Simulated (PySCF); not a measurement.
# C₇H₈FN: runs on many settings

Which settings matter for C₇H₈FN (`CNc1ccccc1F`), and how do bad ones show?

Computed with PySCF 2.14.0, with density-fitted response routines of our own, on a single molecule, in the gas phase or a continuum. Atoms are numbered from 0 throughout.

1 further run of the same task is left out (set aside as unsound or not needed).

### 1 Starting geometry

17 atoms, charge 0, multiplicity 1; geometry from: GFN2-xTB.

Bonds of the start (Å): C0–N1 1.44, N1–C2 1.37, C2–C3 1.40, C3–C4 1.38, C4–C5 1.38, C5–C6 1.39, C6–C7 1.37, C7–F8 1.36, C7–C2 1.40, C0–H9 1.09, C0–H10 1.10, C0–H11 1.09, N1–H12 1.01, C3–H13 1.08, C4–H14 1.08, C5–H15 1.08, C6–H16 1.08.

### 2 NMR shieldings: PBE0/pcSseg-1 in acetonitrile

The job: settings as JSON, then the geometry in Å.

```
{"job": {"kind": "nmr", "xc": "PBE0", "basis": "pcSseg-1", "solvent": "acetonitrile", "pop": false, "scf": {"guess": "atom"}}, "charge": 0, "multiplicity": 1}
C     -2.629314     0.231386    -0.078009
N     -1.568227    -0.679017     0.263655
C     -0.253909    -0.295687     0.319041
C      0.166973     1.035657     0.357813
C      1.508681     1.352321     0.468811
C      2.472957     0.363009     0.541127
C      2.085412    -0.968133     0.503203
C      0.749233    -1.271404     0.395552
F      0.366460    -2.580380     0.346376
H     -2.692061     1.023981     0.669511
H     -2.487966     0.692048    -1.063643
H     -3.571595    -0.311775    -0.077939
H     -1.717010    -1.646879     0.023415
H     -0.563662     1.826023     0.298894
H      1.802468     2.391074     0.495285
H      3.517606     0.618107     0.622554
H      2.806956    -1.768302     0.553907
```

With the program's defaults for keys left out, this is: GIAO PBE0/pcSseg-1 NMR shielding, non-relativistic, IEF-PCM acetonitrile.

Launch:

```bash
$ OMP_NUM_THREADS=1 python probes_run.py task.json out
```

This one command runs all jobs of the session in turn.

The program printed:

```text
final grid: 144032 points
cycle   1  E = -425.2714553490  dE =  3.060e+00  |g| = 1.189e+00  |ddm| = 4.256e+00
cycle   2  E = -425.2510068165  dE =  2.045e-02  |g| = 1.213e+00  |ddm| = 2.182e+00
cycle   3  E = -425.6197574751  dE = -3.688e-01  |g| = 1.853e-01  |ddm| = 1.228e+00
cycle   4  E = -425.6269895826  dE = -7.232e-03  |g| = 5.702e-02  |ddm| = 2.222e-01
cycle   5  E = -425.6277325653  dE = -7.430e-04  |g| = 1.105e-02  |ddm| = 6.046e-02
cycle   6  E = -425.6277512868  dE = -1.872e-05  |g| = 6.529e-03  |ddm| = 1.537e-02
cycle   7  E = -425.6277599411  dE = -8.654e-06  |g| = 5.758e-04  |ddm| = 5.463e-03
cycle   8  E = -425.6277599920  dE = -5.092e-08  |g| = 3.361e-04  |ddm| = 7.321e-04
cycle   9  E = -425.6277600182  dE = -2.619e-08  |g| = 5.945e-05  |ddm| = 3.063e-04
cycle  10  E = -425.6277600190  dE = -7.904e-10  |g| = 2.765e-05  |ddm| = 7.447e-05
converged SCF energy = -425.6277600190

GIAO shielding tensors (ppm)
atom      isotropic    diamagn.    paramagn.     s11        s22        s33       span
  0 C      156.269     244.497     -88.228    131.506    152.523    184.778     53.272
  1 N      200.545     324.751    -124.205    164.155    203.727    233.754     69.598
  2 C       43.611     255.777    -212.166    -15.929      0.533    146.229    162.158
  3 C       72.499     254.496    -181.997    -16.701     55.604    178.593    195.294
  4 C       55.990     252.856    -196.866    -54.455     43.050    179.376    233.831
  5 C       67.874     255.275    -187.401    -30.701     58.129    176.193    206.894
  6 C       66.472     256.812    -190.339    -20.028     50.923    168.523    188.551
  7 C       27.139     249.949    -222.811    -35.794     36.243     80.967    116.760
  8 F      329.654     477.343    -147.689    265.474    321.103    402.385    136.911
  9 H       28.591      28.756      -0.166     24.510     26.107     35.156     10.646
 10 H       28.919      29.243      -0.324     24.633     26.265     35.860     11.227
 11 H       28.335      26.807       1.527     23.389     26.766     34.850     11.461
 12 H       27.586      34.802      -7.215     16.486     30.340     35.933     19.446
 13 H       24.698      32.963      -8.265     20.115     24.451     29.527      9.411
 14 H       24.198      30.376      -6.178     20.770     25.048     26.777      6.007
 15 H       24.754      29.887      -5.132     21.152     26.527     26.584      5.432
 16 H       24.215      29.626      -5.412     20.697     24.731     27.216      6.518
```

Run time: 25 s. Hardware: 1 thread, shared host.

Shifts follow as δ = σ(reference) − σ, with reference shieldings (ppm) from runs at the same level and on the same kind of geometry: ¹H TMS 31.69, ¹³C TMS 187.9, ¹⁹F CFCl3 174.7, ¹⁵N NH3 270.6. The references are single molecules in the same continuum, so shifts against H2O, NH3, PH3, H3PO4 or CFCl3 are not on the usual liquid scales and can be off by tens of ppm. Atoms listed in one row are averaged.

```
       atoms                              environment  σ (ppm)  δ (ppm)
          C7         aromatic carbon bearing fluorine     27.1    160.7
          C2         aromatic carbon bearing nitrogen     43.6    144.3
          C4                              aromatic CH     56.0    131.9
          C6                              aromatic CH     66.5    121.4
          C5                              aromatic CH     67.9    120.0
          C3                              aromatic CH     72.5    115.4
          C0                methyl carbon bonded to N    156.3     31.6
         H14               hydrogen on an aromatic CH    24.20     7.49
         H16               hydrogen on an aromatic CH    24.21     7.48
         H13               hydrogen on an aromatic CH    24.70     6.99
         H15               hydrogen on an aromatic CH    24.75     6.94
         H12     hydrogen on an aniline-type nitrogen    27.59     4.10
H9, H10, H11  hydrogen on a methyl carbon bonded to N    28.61     3.08
          N1                    aniline-type nitrogen    200.5     70.0
          F8                            aryl fluorine    329.7   -155.0
```

Ring of atoms C2, C3, C4, C5, C6, C7: NICS(0) -10.0, NICS(1) -10.7, NICS(1)zz -25.1 ppm (means of both faces).

### 3 J couplings: PBE0/pcSseg-0 in benzene

Same as in step 2 but for these lines:

```diff
@@ -1,2 +1,2 @@
-{"job": {"kind": "nmr", "xc": "PBE0", "basis": "pcSseg-1", "solvent": "acetonitrile", "pop": false, "scf": {"guess": "atom"}}, "charge": 0, "multiplicity": 1}
+{"job": {"kind": "j", "xc": "PBE0", "basis": "pcSseg-0", "solvent": "benzene", "grid": 1}, "charge": 0, "multiplicity": 1}
 C     -2.629314     0.231386    -0.078009
```

Level: PBE0/pcSseg-0 indirect spin-spin coupling, non-relativistic, IEF-PCM benzene.

The program printed:

```text
final grid: 66456 points
cycle   1  E = -424.6698568992  dE =  1.523e+00  |g| = 4.565e-01  |ddm| = 4.513e+00
cycle   2  E = -424.6320388813  dE =  3.782e-02  |g| = 6.378e-01  |ddm| = 1.210e+00
cycle   3  E = -424.7168743434  dE = -8.484e-02  |g| = 5.510e-02  |ddm| = 6.954e-01
cycle   4  E = -424.7175252743  dE = -6.509e-04  |g| = 2.795e-02  |ddm| = 1.108e-01
cycle   5  E = -424.7177203682  dE = -1.951e-04  |g| = 8.346e-03  |ddm| = 4.184e-02
cycle   6  E = -424.7177378721  dE = -1.750e-05  |g| = 1.137e-03  |ddm| = 1.063e-02
cycle   7  E = -424.7177380725  dE = -2.004e-07  |g| = 7.090e-04  |ddm| = 1.931e-03
cycle   8  E = -424.7177381951  dE = -1.226e-07  |g| = 7.101e-05  |ddm| = 8.446e-04
cycle   9  E = -424.7177381966  dE = -1.470e-09  |g| = 4.295e-05  |ddm| = 1.707e-04
cycle  10  E = -424.7177381971  dE = -5.103e-10  |g| = 6.679e-06  |ddm| = 6.159e-05
converged SCF energy = -424.7177381971

Indirect spin-spin couplings (Hz)
  i      j    bonds     total        FC       PSO       DSO        SD
  0 C    8 F    4     -0.331    -0.061    -0.055    -0.211    -0.003
  0 C    9 H    1    144.779   142.915     1.025     0.839         -
  0 C   10 H    1    142.592   140.717     1.043     0.832         -
  0 C   11 H    1    147.427   145.592     1.043     0.792         -
  0 C   12 H    2     -0.864    -0.644     0.211    -0.431         -
  0 C   13 H    4      0.376     0.161    -0.117     0.331         -
  0 C   14 H    5     -0.155    -0.059     0.070    -0.165         -
  1 N    8 F    3     -4.726    -5.666     1.950    -0.061    -0.950
  1 N    9 H    2      1.746     1.912    -0.196     0.030         -
  1 N   10 H    2      2.546     2.678    -0.187     0.055         -
  1 N   11 H    2      1.644     1.801    -0.194     0.037         -
  1 N   12 H    1    -91.391   -88.392    -2.441    -0.558         -
  1 N   13 H    3     -1.803    -1.863     0.090    -0.030         -
  1 N   14 H    4     -0.442    -0.505    -0.059     0.121         -
  1 N   15 H    5      0.698     0.626    -0.057     0.129         -
  1 N   16 H    4     -0.921    -0.978    -0.075     0.132         -
  2 C    8 F    2     38.763    52.151   -16.705     0.079     3.237
  2 C    9 H    3      0.185     0.417    -0.268     0.036         -
  2 C   10 H    3      1.216     1.319    -0.158     0.055         -
  2 C   11 H    3      9.181     9.566     0.042    -0.426         -
  2 C   12 H    2     -1.908    -0.869    -0.847    -0.193         -
  2 C   13 H    2     -5.363    -4.269    -1.019    -0.075         -
  2 C   14 H    3      9.703    10.032     0.055    -0.383         -
  2 C   15 H    4     -2.742    -2.526     0.128    -0.344         -
  2 C   16 H    3      5.840     6.119     0.123    -0.402         -
  3 C    8 F    3     -1.077    -2.974     2.995    -0.297    -0.801
  3 C    9 H    4      1.175     1.107    -0.189     0.257         -
  3 C   10 H    4      1.319     1.290    -0.147     0.176         -
  3 C   11 H    4      0.644     0.907     0.033    -0.296         -
  3 C   12 H    3      4.971     5.498     0.002    -0.529         -
  3 C   13 H    1    172.271   170.280     0.846     1.145         -
  3 C   14 H    2     -4.176    -2.887    -1.036    -0.253         -
  3 C   15 H    3      9.410     9.842     0.034    -0.466         -
  3 C   16 H    4     -2.375    -2.120     0.148    -0.403         -
  4 C    8 F    4     15.781     9.310     0.771    -0.275     5.974
  4 C    9 H    5     -0.637    -0.587     0.041    -0.091         -
  4 C   10 H    5     -0.995    -0.942     0.044    -0.097         -
  4 C   11 H    5     -0.205    -0.036     0.101    -0.270         -
  4 C   12 H    4      0.942     1.214     0.103    -0.374         -
  4 C   13 H    2     -6.467    -5.143    -1.076    -0.248         -
  4 C   14 H    1    175.863   174.275     0.592     0.996         -
  4 C   15 H    2     -5.213    -3.846    -1.052    -0.315         -
  4 C   16 H    3      8.990     9.421     0.045    -0.476         -
  5 C    8 F    3      1.769     5.736    -1.080    -0.299    -2.587
  5 C    9 H    6      0.709     0.840     0.033    -0.164         -
  5 C   10 H    6      1.080     1.200     0.030    -0.150         -
  5 C   12 H    5     -0.652    -0.389     0.036    -0.299         -
  5 C   13 H    3      9.441     9.871     0.030    -0.460         -
  5 C   14 H    2     -5.172    -3.845    -1.027    -0.300         -
  5 C   15 H    1    179.294   177.519     0.782     0.993         -
  5 C   16 H    2     -6.693    -5.472    -0.925    -0.296         -
  6 C    8 F    2     60.101    73.619   -18.233    -0.040     4.754
  6 C    9 H    5     -0.635    -0.495     0.069    -0.209         -
  6 C   10 H    5     -0.786    -0.659     0.056    -0.183         -
  6 C   13 H    4     -2.647    -2.379     0.131    -0.398         -
  6 C   14 H    3      9.317     9.741     0.047    -0.471         -
  6 C   15 H    2     -4.452    -3.220    -0.961    -0.272         -
  6 C   16 H    1    177.701   175.948     0.663     1.090         -
  7 C    8 F    1   -415.493  -431.397     7.159     1.201     7.544
  7 C   10 H    4      0.322     0.410     0.065    -0.153         -
  7 C   11 H    4     -0.291    -0.124     0.087    -0.254         -
  7 C   12 H    3      3.619     3.732    -0.338     0.225         -
  7 C   13 H    3      9.660     9.935     0.093    -0.369         -
  7 C   14 H    4     -3.598    -3.453     0.186    -0.332         -
  7 C   15 H    3     11.697    11.985     0.100    -0.388         -
  7 C   16 H    2    -10.645    -9.416    -1.116    -0.112         -
  8 F    9 H    5      0.565     1.202     0.410    -0.937    -0.110
  8 F   10 H    5      0.274     0.750     0.323    -0.703    -0.096
  8 F   11 H    5     -0.377    -0.017     0.220    -0.555    -0.025
  8 F   12 H    4     -2.300    -2.323    -1.568     1.997    -0.407
  8 F   13 H    4      7.465     7.811     1.179    -1.389    -0.136
  8 F   14 H    5     -3.834    -2.849     0.649    -1.342    -0.293
  8 F   15 H    4      4.313     5.286     0.415    -1.267    -0.120
  8 F   16 H    3      8.353    11.936    -2.875     0.168    -0.877
  9 H   10 H    2    -12.206   -11.028     0.947    -2.125         -
  9 H   11 H    2    -14.558   -13.251     0.958    -2.265         -
  9 H   12 H    3      3.683     5.602     1.202    -3.122         -
  9 H   13 H    5      0.863    -0.521    -1.092     2.476         -
  9 H   15 H    7     -0.707    -0.240     0.332    -0.799         -
  9 H   16 H    6     -0.542     0.052     0.411    -1.005         -
 10 H   11 H    2    -13.296   -11.983     0.990    -2.302         -
 10 H   12 H    3     -1.190    -0.047     0.626    -1.769         -
 10 H   13 H    5      0.306    -0.481    -0.677     1.464         -
 10 H   15 H    7     -0.825    -0.371     0.316    -0.769         -
 10 H   16 H    6     -0.475     0.073     0.367    -0.914         -
 11 H   12 H    3      4.683     4.624    -0.135     0.194         -
 11 H   13 H    5     -0.755    -0.131     0.397    -1.022         -
 11 H   14 H    6     -0.520     0.036     0.404    -0.960         -
 11 H   15 H    7     -0.563     0.002     0.394    -0.959         -
 11 H   16 H    6     -0.548     0.039     0.388    -0.976         -
 12 H   13 H    4     -1.405    -0.100     0.760    -2.065         -
 12 H   14 H    5     -0.564     0.337     0.611    -1.511         -
 12 H   15 H    6     -0.653     0.124     0.507    -1.284         -
 12 H   16 H    5     -0.701    -0.009     0.411    -1.102         -
 13 H   14 H    3      5.930     6.190    -0.168    -0.092         -
 13 H   15 H    4     -0.564     0.490     0.680    -1.734         -
 13 H   16 H    5     -0.701     0.363     0.721    -1.784         -
 14 H   15 H    3      5.500     5.903    -0.058    -0.346         -
 14 H   16 H    4     -0.712     0.372     0.714    -1.798         -
 15 H   16 H    3      5.881     6.215    -0.022    -0.313         -
```

It took 9.9 s on 1 thread, shared host.

The basis is not made for couplings: without tight functions at the nuclei these values are rough.


```
   pair  bonds  J (Hz)  Fermi contact (Hz)  dihedral (°)
  C7–F8      1  -415.5              -431.4             –
 C5–H15      1   179.3               177.5             –
 C6–H16      1   177.7               175.9             –
 C4–H14      1   175.9               174.3             –
 C3–H13      1   172.3               170.3             –
  C0–H9      1   144.9               143.1             –
 N1–H12      1   -91.4               -88.4             –
  C6–F8      2    60.1                73.6             –
  C2–F8      2    38.8                52.2             –
 H9–H10      2   -13.4               -12.1             –
 C7–H16      2   -10.6                -9.4             –
 C5–H16      2    -6.7                -5.5             –
 C4–H13      2    -6.5                -5.1             –
 C2–H13      2    -5.4                -4.3             –
 C4–H15      2    -5.2                -3.8             –
 C5–H14      2    -5.2                -3.8             –
 C7–H15      3    11.7                12.0          -180
 C2–H14      3     9.7                10.0           180
 C7–H13      3     9.7                 9.9           180
 C5–H13      3     9.4                 9.9          -180
 C3–H15      3     9.4                 9.8           180
 C6–H14      3     9.3                 9.7          -180
 C4–H16      3     9.0                 9.4           180
 F8–H16      3     8.4                11.9             0
H13–H14      3     5.9                 6.2             0
  C4–F8      4    15.8                 9.3             –
 F8–H13      4     7.5                 7.8             –
 F8–H15      4     4.3                 5.3             –
 C7–H14      4    -3.6                -3.5             –
 C2–H15      4    -2.7                -2.5             –
 C6–H13      4    -2.6                -2.4             –
 C3–H16      4    -2.4                -2.1             –
 F8–H12      4    -2.3                -2.3             –
H12–H13      4    -1.4                -0.1             –
```

The spin-dipole term was solved for some atoms only; pairs without it lack that part.

The response was solved for the nuclei of F, H alone, so couplings that need other nuclei can be missing.

Quadrupole couplings from the field gradients of the same density:

```
atom  isotope  eQq/h (MHz)     η
  N1      14N       -6.122  0.17
```

Joined with the shifts from before (PBE0/pcSseg-1, unscaled), the couplings predict the line list below for 400 MHz.

¹H NMR δ 7.49 (td, J = 5.7, 3.8 Hz, 1H), 7.48 (dd, J = 8.4, 5.9 Hz, 1H), 6.99 (dd, J = 7.5, 5.9 Hz, 1H), 6.94 (td, J = 5.7, 4.3 Hz, 1H), 4.10 (br s, 1H), 3.08 (s, 3H).

(Continued in part 2 of 2.)
